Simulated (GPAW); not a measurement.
Crystal: HfGe.

```
Hf Ge
1.0
     3.93351    0.00000    0.00000
    -1.96675    3.40652    0.00000
     0.00000    0.00000    3.50962
Hf Ge
1 1
Direct
  0.00000 0.00000 0.50000
  0.33333 0.66667 0.50000
```

The cell was built by a generator and needn't be a form met in nature.

Base run:

* Program: GPAW 26.7.0
* Functional: LDA
* Potentials or basis: the program's PAW data sets (release 1.2.1) made for this functional
* Cutoff: 600 eV
* Basis: pw
* k mesh: 8 × 8 × 8
* Occupations: fermi-dirac, width 0.05 eV
* Spin: no spin polarisation
* Hubbard terms: Hf d U = 8 eV

Its results: band gap on the k mesh none (metal or under the smearing width); pressure 42.9 GPa.

Problem. The run is repeated on the same cell with these changes: hubbard terms from Hf d U = 8 eV to Hf d U = 5 eV. What comes out?

Solution. Band gap on the k mesh none (metal or under the smearing width); pressure 39.4 GPa.

Caveats: the pressure on the cell as given is tens of GPa; U without spin polarisation on a metal has little footing; the U is typed as a test and isn't derived for this compound.

Timing: of two timed runs behind this (LDA+U single point; inputs of 2 atoms), the shorter took 29 s of wall time and the longer 42 s, on one thread of Arm Neoverse V1. The hosts were shared with other jobs, which can slow a run.
